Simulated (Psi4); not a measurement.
# MP3/def2-SVP (core potential) run of InNH4 (SMILES [NH2][InH2])

What is the vertical singlet–triplet gap of InNH4 at MP3/def2-SVP (core potential)? 

The calculation is run with Psi4 1.11.

## 1. The system as given

InNH4: 6 atoms, total charge 0, spin state singlet. As SMILES, `[NH2][InH2]`. The coordinates come from a PBE0-D4/def2-TZVP relaxation. This is one conformer, not always the lowest.

Bond lengths: N1–In2 2.007 Å, N1–H3 1.006 Å, N1–H4 1.006 Å, In2–H5 1.712 Å, In2–H6 1.712 Å. Angles: N1–In2–H5 115.0°, N1–In2–H6 115.0°, In2–N1–H3 124.3°, In2–N1–H4 124.3°, H5–In2–H6 130.0°, H3–N1–H4 111.3°.

## 2. A single-point energy at MP3/def2-SVP (core potential)

File h4inn.inp:

```
memory 1.6 GB

molecule {
  N     -0.092200    -1.060500     0.036600
  In     0.095300     0.935900    -0.048300
  H     -0.598000    -1.552900     0.753400
  H      0.311900    -1.697300    -0.629300
  H      1.012500     1.520500    -1.370700
  H     -0.687400     1.790300     1.212100
  symmetry c1
  no_reorient
  no_com
}

set {
  basis           def2-SVP
  puream          true
  e_convergence   1e-09
  d_convergence   1e-08
  scf_type        pk
  num_frozen_docc 5
  mp_type         conv
}

result, w = energy("mp3", return_wfn=True)
```

Run with:

```console
psi4 h4inn.inp h4inn.out -n 1
```

h4inn.out (excerpt; [...] marks lines left out):

```text
[...]
    !!!  WARNING: ECP capability is in beta. Please check occupations closely.  !!!
[...]
  Running in c1 symmetry.
[...]
  Nuclear repulsion =   70.741603805927312
[...]
  Multiplicity = 1
[...]
  Nalpha       = 16
  Nbeta        = 16
[...]
    Number of basis functions: 60
[...]
   @RHF iter   1:  -245.77815203908364   -1.51330e+00   8.88215e-03 DIIS/ADIIS
[...]
   @RHF iter  11:  -245.91295112188743   -1.25056e-12   2.20576e-09 DIIS
[...]
    Orbital Energies [Eh]
    ---------------------
    Doubly Occupied:
       1A    -15.514005     2A     -5.374929     3A     -3.635956
       4A     -3.627850     5A     -3.627775     6A     -1.085690
       7A     -1.022778     8A     -1.018348     9A     -1.016368
      10A     -1.014616    11A     -0.995188    12A     -0.616201
      13A     -0.570697    14A     -0.444374    15A     -0.408711
      16A     -0.370819
[...]
  @RHF Final Energy:  -245.91295112188743
   => Energetics <=
    Nuclear Repulsion Energy =             70.7416038059273120
    One-Electron Energy =                -552.6204988683659849
    Two-Electron Energy =                 235.9659439405512558
    Total Energy =                       -245.9129511218874313
[...]
 Multipole Moments:
 ------------------------------------------------------------------------------------
     Multipole            Electronic (a.u.)      Nuclear  (a.u.)        Total (a.u.)
 ------------------------------------------------------------------------------------
 L = 1.  Multiply by 2.5417464519 to convert [e a0] to [Debye]
 Dipole X            :         -2.6431656            2.6359790           -0.0071867
 Dipole Y            :        -23.3320531           23.2266238           -0.1054293
 Dipole Z            :          1.5044427           -1.4977969            0.0066458
 Magnitude           :                                                    0.1058827
[...]
	SCS-MP2 Total Energy (a.u.)        :  -246.18727741216446
	SOS-MP2 Total Energy (a.u.)        :  -246.18744365525643
[...]
	SOS-PI-MP2 Total Energy (a.u.)     :  -246.20855846551558
[...]
	MP2 Total Energy (a.u.)            :  -246.18694492598055
[...]
	SCS-MP3 Total Energy (a.u.)        :  -246.19180348892937
[...]
	MP3 Total Energy (a.u.)            :  -246.20504923304014
[...]
```

It took 3.3 s on 1 thread of Intel Xeon Platinum 8375C at 2.90GHz (Ice Lake), shared host; peak memory 0.28 GiB.

## 3. The triplet, same level

File job.py:

```python
import psi4

psi4.set_memory(1600000000)
psi4.set_num_threads(1)
psi4.set_output_file('run.log', False)

mol = psi4.geometry("""
0 3
N     -0.17423275    -2.00405456     0.06916398
In     0.18009090     1.76859468    -0.09127377
H     -1.13005622    -2.93455570     1.42371966
H      0.58940558    -3.20743215    -1.18920465
H      1.91334770     2.87332857    -2.59024760
H     -1.29899774     3.38317668     2.29053704
units bohr
symmetry c1
""")

psi4.set_options({
    'basis': 'def2-SVP',
    'reference': 'uhf',
    'puream': True,
    'e_convergence': 1e-09,
    'd_convergence': 1e-08,
    'scf_type': 'pk',
    'num_frozen_docc': 5,
    'maxiter': 200,
    'mp_type': 'conv',
})

result, w = psi4.energy("mp3", return_wfn=True)
print('E =', round(result, 9))
```

Run with:

```console
python job.py
```

run.log (excerpt; [...] marks lines left out):

```text
[...]
    !!!  WARNING: ECP capability is in beta. Please check occupations closely.  !!!
[...]
  Running in c1 symmetry.
[...]
  Nuclear repulsion =   70.741603796292026
[...]
  Multiplicity = 3
[...]
  Nalpha       = 17
  Nbeta        = 15
[...]
    Number of basis functions: 60
[...]
   @UHF iter   1:  -245.55128724887871   -1.28960e+00   8.91955e-03 DIIS/ADIIS
[...]
   @UHF iter  28:  -245.69912424207016    6.33804e-12   4.36754e-09 DIIS
[...]
   @S^2 Observed:                2.080387681E+00
[...]
  @UHF Final Energy:  -245.69912424207016
   => Energetics <=
    Nuclear Repulsion Energy =             70.7416037962920257
    One-Electron Energy =                -551.9645334069780347
    Two-Electron Energy =                 235.5238053686158821
    Total Energy =                       -245.6991242420701553
  UHF NO Occupations:
  HONO-2 :   15  A 1.9616533
  HONO-1 :   16  A 1.0000000
[...]
 Multipole Moments:
 ------------------------------------------------------------------------------------
     Multipole            Electronic (a.u.)      Nuclear  (a.u.)        Total (a.u.)
 ------------------------------------------------------------------------------------
 L = 1.  Multiply by 2.5417464519 to convert [e a0] to [Debye]
 Dipole X            :          1.7989442           -1.7757233            0.0232209
 Dipole Y            :         19.4072720          -18.9634003            0.4438717
 Dipole Z            :         -0.8341468            0.8094175           -0.0247293
 Magnitude           :                                                    0.4451661
[...]
	SCS-MP2 Total Energy (a.u.)        :  -245.96203255287352
	SOS-MP2 Total Energy (a.u.)        :  -245.96022961235391
[...]
	SOS-PI-MP2 Total Energy (a.u.)     :  -245.98031464083726
[...]
	MP2 Total Energy (a.u.)            :  -245.96563843391283
[...]
	SCS-MP3 Total Energy (a.u.)        :  -245.96670438582464
[...]
	MP3 Total Energy (a.u.)            :  -245.98432576571727
[...]
```

Standard output:

```text
E = -245.984325766
```

Run time: 4.5 s. Hardware: 1 thread of Intel Xeon Platinum 8375C at 2.90GHz (Ice Lake), shared host; peak memory 0.28 GiB.

## 4. What came out

Level: MP3/def2-SVP (core potential), 5 core orbitals frozen.

```
                                                           quantity          value
                                              singlet: total energy  -246.20505 Eh
                       singlet: HOMO energy (Hartree–Fock orbitals)      -10.09 eV
                       singlet: LUMO energy (Hartree–Fock orbitals)        1.51 eV
                     singlet: HOMO–LUMO gap (Hartree–Fock orbitals)       11.60 eV
               singlet: correlation energy (5 core orbitals frozen)     -292.1 mEh
                                              triplet: total energy  -245.98433 Eh
triplet: HOMO energy (Hartree–Fock orbitals) (highest over α and β)       -4.55 eV
 triplet: LUMO energy (Hartree–Fock orbitals) (lowest over α and β)       -3.41 eV
               triplet: correlation energy (5 core orbitals frozen)     -285.2 mEh
                         triplet: ⟨S²⟩ of the reference determinant          2.080
                   vertical energy of the triplet above the singlet       6.006 eV
```

At this shape the triplet lies 6.01 eV (139 kcal/mol) above the singlet.
